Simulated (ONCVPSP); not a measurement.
**Pseudopotential generation for magnesium: ONCV, PBE**

Aim: build the potential from the settings below, then test how well it stands in for the atom: other configurations, scattering, ghost states and the plane-wave cutoff that it needs.

The numbers are computed with ONCVPSP 4.0.1 (PBE, scalar-relativistic, spin-unpolarised reference atom).

## 1. Settings

The settings as typed:

```json
{
  "element": "magnesium (Mg, Z = 12)",
  "type": "optimised norm-conserving Vanderbilt (ONCV)",
  "frozen core": "[He]",
  "valence charge": "10",
  "reference configuration": "2s2 2p6 3s2",
  "partial waves": "2s+3s: rc 1.10 bohr, ncon 4, nbas 7, qcut 12.4 1/bohr, 3 projectors, debl 4 Ha; 2p: rc 1.15 bohr, ncon 4, nbas 7, qcut 14.7 1/bohr, 2 projectors, debl 3.7 Ha",
  "local potential": "polynomial inside 0.75 bohr (lpopt 5, dvloc0 -1 Ha)",
  "core correction": "not asked for"
}
```

An earlier all-electron run gives the scale for the radii.

All-electron outer shells of the reference configuration (PBE, scalar-relativistic, ld1.x):

```csv
shell,level (eV),outermost node (bohr),outermost maximum (bohr)
1s,-1259.65,–,0.09
2s,-79.85,0.18,0.54
2p,-46.61,–,0.48
3s,-4.70,0.90,2.56
3p,-1.33,0.96,3.46
```

## 2. Generation

The input, Mg.dat:

```
# ATOM AND REFERENCE CONFIGURATION
# atsym  z   nc   nv     iexc    psfile
  Mg 12.00    1    3        4      upf
#
#   n    l    f
    1    0    2.00
    2    0    2.00
    2    1    6.00
    3    0    2.00
#
# PSEUDOPOTENTIAL AND OPTIMIZATION
# lmax
    1
#
#   l,   rc,      ep,       ncon, nbas, qcut
    0    1.10    0.00    4    7   12.40
    1    1.15    0.00    4    7   14.70
#
# LOCAL POTENTIAL
# lloc, lpopt,  rc(5),   dvloc0
    4    5    0.75   -1.00
#
# VANDERBILT-KLEINMAN-BYLANDER PROJECTORs
# l, nproj, debl
    0    3    4.00
    1    2    3.70
#
# MODEL CORE CHARGE
# icmod, fcfact, rcfact
    0    0.00    0.00
#
# LOG DERIVATIVE ANALYSIS
# epsh1, epsh2, depsh
   -4.00    5.00    0.02
#
# OUTPUT GRID
# rlmax, drl
    6.00    0.01
#
# TEST CONFIGURATIONS
# ncnf
    4
# nvcnf
#   n    l    f
    3
    2    0    2.00
    2    1    6.00
    3    0    1.00
#
    3
    2    0    2.00
    2    1    6.00
    3    0    0.00
#
    3
    2    0    2.00
    2    1    6.00
    3    0    1.50
#
    4
    2    0    2.00
    2    1    6.00
    3    0    0.00
    3    1    1.00
#
```

Run with:

```sh
oncvpsp.x < Mg.dat > Mg.out
```

The output, Mg.out (without the consistency checks and plot data):

```text
ONCVPSP  (Optimized Norm-Conservinng Vanderbilt PSeudopotential)
scalar-relativistic version 4.0.1

#   n    l    f        energy (Ha)
    1    0    2.00    -4.6291303E+01
    2    0    2.00    -2.9342667E+00
    2    1    6.00    -1.7130252E+00
    3    0    2.00    -1.7292380E-01

Reference configufation results
  iterations    25
  all-electron total energy (Ha)   -2.00279817D+02

Begin loop to  construct optimized pseudo wave functions
and semi-local pseudopoentials for all angular momenta

   Wellstate for l =  0  n =  5
     eigenvalue =   3.8271
     asymptotic potential =   4.3271
     half-point radius =  2.9154

Calculating optimized projector #   1

 for l=   0

    Fraction of norm inside rc  0.896571
    Optimizing pswf for qcut=  12.41 a_B^-1,  ecut=  77.00 Ha
    Residual kinetic energy error=  6.79D-08 Ha

    Energy error per electron        Cutoff
         Ha          eV             Ha
         0.01000     0.27211       14.90
         0.00100     0.02721       35.12
         0.00010     0.00272       49.62
         0.00001     0.00027       59.66

Calculating optimized projector #   2

 for l=   0

    Fraction of norm inside rc  0.023981
    Optimizing pswf for qcut=  12.41 a_B^-1,  ecut=  77.00 Ha
    Residual kinetic energy error=  4.22D-08 Ha

    Energy error per electron        Cutoff
         Ha          eV             Ha
         0.01000     0.27211        9.30
         0.00100     0.02721       14.71
         0.00010     0.00272       40.20
         0.00001     0.00027       53.46

Calculating optimized projector #   3

 for l=   0

    Fraction of norm inside rc  0.051395
    Optimizing pswf for qcut=  12.41 a_B^-1,  ecut=  77.00 Ha
    Residual kinetic energy error=  4.28D-07 Ha

    Energy error per electron        Cutoff
         Ha          eV             Ha
         0.01000     0.27211       13.03
         0.00100     0.02721       36.56
         0.00010     0.00272       53.96
         0.00001     0.00027       65.48

   Wellstate for l =  1  n =  4
     eigenvalue =   1.9870
     asymptotic potential =   2.4870
     half-point radius =  2.8925

Calculating optimized projector #   1

 for l=   1

    Fraction of norm inside rc  0.892368
    Optimizing pswf for qcut=  14.70 a_B^-1,  ecut= 107.99 Ha
    Residual kinetic energy error=  1.63D-08 Ha

    Energy error per electron        Cutoff
         Ha          eV             Ha
         0.01000     0.27211       56.22
         0.00100     0.02721       69.28
         0.00010     0.00272       80.23
         0.00001     0.00027       89.23

Calculating optimized projector #   2

 for l=   1

    Fraction of norm inside rc  0.071163
    Optimizing pswf for qcut=  14.70 a_B^-1,  ecut= 107.99 Ha
    Residual kinetic energy error=  4.01D-08 Ha

    Energy error per electron        Cutoff
         Ha          eV             Ha
         0.01000     0.27211       49.88
         0.00100     0.02721       66.61
         0.00010     0.00272       79.83
         0.00001     0.00027       90.38

Construct Vanderbilt / Kleinmman-Bylander projectors

B matrix Hermiticity error, ll=   0
   1   2    1.5416E-04
   1   3    5.0116E-04
   2   3   -7.9664E-05

  Orthonormal projector coefficients  1.5855E+01  4.2610E+00  6.3738E-01

B matrix Hermiticity error, ll=   1
   1   2   -2.7675E-04

  Orthonormal projector coefficients -7.9666E+00 -2.1986E+00

Pseudoatom total energy  -62.383435

Diagnostic tests using Vanderbilt-Kleinman-Bylander pseudopotentials
  1 or more projectors used as specified by nproj input data

   l    rcore       rmatch      e in        delta e   norm test  slope test

   0   1.1004035   1.1338141  -2.9342667   0.0000016   1.0001257   1.0001248
   0   1.1004035   1.1338141  -0.1729238   0.0000038   1.0000499   1.0000388
   0   1.1004035   1.1338141   3.8270762   0.0002016   1.0002951   1.0002951

   1   1.1543454   1.1893939  -1.7130252  -0.0000068   1.0001041   1.0001165
   1   1.1543454   1.1893939   1.9869748   0.0000533   1.0001629   1.0001629

 Testing for bound ghosts
   n   l    E NL Schr. Eq   E Basis Diag.   E Cutoff

   1   0       -2.934265       -2.934200    217.26
   2   0       -0.172920        0.193592    217.26

   2   1       -1.713032       -1.712778    167.30

 Testing for highly-localized positive-energy ghosts
       l    <radius>/rc     E Basis Diag.   E Cutoff

Test configuration 0

   n   l     f        eae           eps        diff
   1   0  2.0000  -46.29130288
   2   0  2.0000   -2.93426666   -2.93426510    1.55D-06
   2   1  6.0000   -1.71302518   -1.71303201   -6.83D-06
   3   0  2.0000   -0.17292380   -0.17291999    3.81D-06

    Total energies and differences
      AE_ref= -2.00279817D+02  AE_tst= -2.00279817D+02  dif=  0.00D+00
      PS_ref= -6.23834352D+01  PS_tst= -6.23834352D+01  dif= -2.27D-13
      PSP excitation error=  2.27D-13

Test configuration 1

   n   l     f        eae           eps        diff
   1   0  2.0000  -46.63013699
   2   0  2.0000   -3.26756754   -3.26785710   -2.90D-04
   2   1  6.0000   -2.04605563   -2.04619556   -1.40D-04
   3   0  1.0000   -0.41813532   -0.41813961   -4.29D-06

    Total energies and differences
      AE_ref= -2.00279817D+02  AE_tst= -1.99987287D+02  dif=  2.93D-01
      PS_ref= -6.23834352D+01  PS_tst= -6.20909000D+01  dif=  2.93D-01
      PSP excitation error= -5.41D-06

Test configuration 2

   n   l     f        eae           eps        diff
   1   0  2.0000  -47.04686345
   2   0  2.0000   -3.67376858   -3.67463331   -8.65D-04
   2   1  6.0000   -2.45137639   -2.45190787   -5.31D-04

    Total energies and differences
      AE_ref= -2.00279817D+02  AE_tst= -1.99435128D+02  dif=  8.45D-01
      PS_ref= -6.23834352D+01  PS_tst= -6.15387130D+01  dif=  8.45D-01
      PSP excitation error= -3.36D-05

Test configuration 3

   n   l     f        eae           eps        diff
   1   0  2.0000  -46.45005748
   2   0  2.0000   -3.09087706   -3.09098779   -1.11D-04
   2   1  6.0000   -1.86953323   -1.86958832   -5.51D-05
   3   0  1.5000   -0.29104377   -0.29104164    2.13D-06

    Total energies and differences
      AE_ref= -2.00279817D+02  AE_tst= -2.00164272D+02  dif=  1.16D-01
      PS_ref= -6.23834352D+01  PS_tst= -6.22678896D+01  dif=  1.16D-01
      PSP excitation error= -1.19D-06

Test configuration 4

   n   l     f        eae           eps        diff
   1   0  2.0000  -46.69817191
   2   0  2.0000   -3.33455652   -3.33517544   -6.19D-04
   2   1  6.0000   -2.11235916   -2.11321084   -8.52D-04
   3   1  1.0000   -0.28692889   -0.28694648   -1.76D-05

    Total energies and differences
      AE_ref= -2.00279817D+02  AE_tst= -1.99826784D+02  dif=  4.53D-01
      PS_ref= -6.23834352D+01  PS_tst= -6.19303954D+01  dif=  4.53D-01
      PSP excitation error= -6.62D-06
```

Run time: 5.1 s. Hardware: 1 thread of AMD EPYC 7R43, shared host.

All-electron and pseudo partial waves u(r) = r·R(r), from the program's wave files:

```csv
r (bohr),2s AE,2s PS
0.057,-0.5505,0.1876
0.115,-0.4126,0.3738
0.172,-0.0505,0.5474
0.230,0.3414,0.7098
0.288,0.6748,0.8529
0.345,0.9218,0.9710
0.402,1.0895,1.0635
0.460,1.1898,1.1294
0.518,1.2331,1.1663
0.575,1.2337,1.1754
0.632,1.2043,1.1603
0.690,1.1531,1.1238
0.747,1.0892,1.0718
0.805,1.0161,1.0071
0.862,0.9406,0.9366
0.920,0.8630,0.8616
0.977,0.7883,0.7879
1.035,0.7151,0.7150
1.092,0.6471,0.6470
1.150,0.5824,0.5823
1.208,0.5224,0.5223
1.265,0.4683,0.4682
1.322,0.4187,0.4187
1.380,0.3729,0.3729
1.438,0.3315,0.3315
1.495,0.2948,0.2947
```

## 3. Transferability, from the output's test configurations

The tests as a table, with energies relative to 2s2 2p6 3s2.

| valence configuration | charge | ΔE all-electron (eV) | error AE − PS (meV) |
| --- | --- | --- | --- |
| 2s2 2p6 3s1 | +1 | 7.960 | -0.1 |
| 2s2 2p6 3s0 | +2 | 22.985 | -0.9 |
| 2s2 2p6 3s1.5 | +0.5 | 3.144 | 0.0 |
| 2s2 2p6 3s0 3p1 | +1 | 12.328 | -0.2 |

## 4. Does it scatter like the atom?

Taken from the files of the generation run. The phase is arctan(r·R′/R) of the radial function R, unwrapped, with energies in Ha. A pole is an energy at which the radial function vanishes at the test radius. The pseudo phase is shifted by a multiple of π to meet the all-electron one at the reference energy. Levels narrower than the energy grid can be missing from the poles. The last column is the largest difference on the grid between −0.5 and +0.5 Ha.

| channel | radius (bohr) | reference (Ha) | poles AE | poles PS | window around the reference with phases within 0.05 rad (Ha) | largest difference near zero (rad) |
| --- | --- | --- | --- | --- | --- | --- |
| s | 1.11 | -0.17 | -1.90 | -1.90 | the whole range | 0.000 |
| p | 1.17 | -1.71 | -0.98 | -0.98 | the whole range | 0.000 |

Phases (rad) along the scan:

```csv
E (Ha),s AE,s PS,p AE,p PS
-3.98,-0.159,-0.158,0.966,0.966
-3.50,-0.814,-0.814,0.822,0.822
-3.02,-1.204,-1.204,0.542,0.543
-2.54,-1.412,-1.412,-0.062,-0.061
-2.06,-1.539,-1.539,-0.862,-0.862
-1.58,-1.628,-1.628,-1.311,-1.311
-1.10,-1.699,-1.699,-1.532,-1.532
-0.62,-1.762,-1.762,-1.670,-1.670
-0.14,-1.823,-1.823,-1.777,-1.777
0.34,-1.887,-1.887,-1.877,-1.877
0.82,-1.960,-1.960,-1.985,-1.985
1.30,-2.049,-2.049,-2.120,-2.120
1.78,-2.162,-2.162,-2.305,-2.305
2.26,-2.317,-2.317,-2.578,-2.578
2.74,-2.535,-2.535,-2.969,-2.969
3.22,-2.839,-2.839,-3.417,-3.417
3.70,-3.211,-3.210,-3.789,-3.788
4.18,-3.571,-3.571,-4.040,-4.040
4.66,-3.853,-3.852,-4.206,-4.205
```

## 5. Convergence and ghost test

Read off the output, the cutoffs (Ha) at which the residual kinetic energy of the hardest occupied pseudo-wave falls to 1 and 0.1 mHa per electron: 69 Ha and 80 Ha.

The program's own ghost test: no bound ghost flagged; no localised positive-energy state flagged.

Cutoff (Ha) at which the first wave of each channel reaches a given error (Ha per electron):

```csv
error,s,p
1.0e-02,14.9,56.2
3.2e-03,18.0,63.0
1.0e-03,35.1,69.3
3.2e-04,43.3,74.8
1.0e-04,49.6,80.2
3.2e-05,55.0,85.1
1.0e-05,59.7,89.2
```

## 6. Outcome

| quantity | value |
| --- | --- |
| cutoffs for 1 and 0.1 mHa per electron, occupied waves | 69 Ha and 80 Ha |
| bound ghosts | none found |
| GHOST(+) flags | none at low energy |
| largest test error (AE − PS) | -0.9 meV, for 2s2 2p6 3s0 |
| largest phase difference near zero energy, channels read | 0.000 rad |

In words: By total energies transferability is very good: the largest error is 0.9 meV on 23.0 eV, for 2s2 2p6 3s0. The potential is very hard: the looser tolerance needs 69 Ha. At the looser tolerance the 2p wave is the slowest; 2s needs 35 Ha. It is free of bound ghosts as far as tested. Near zero energy the phases of the channels with partial waves agree within 0.001 rad.
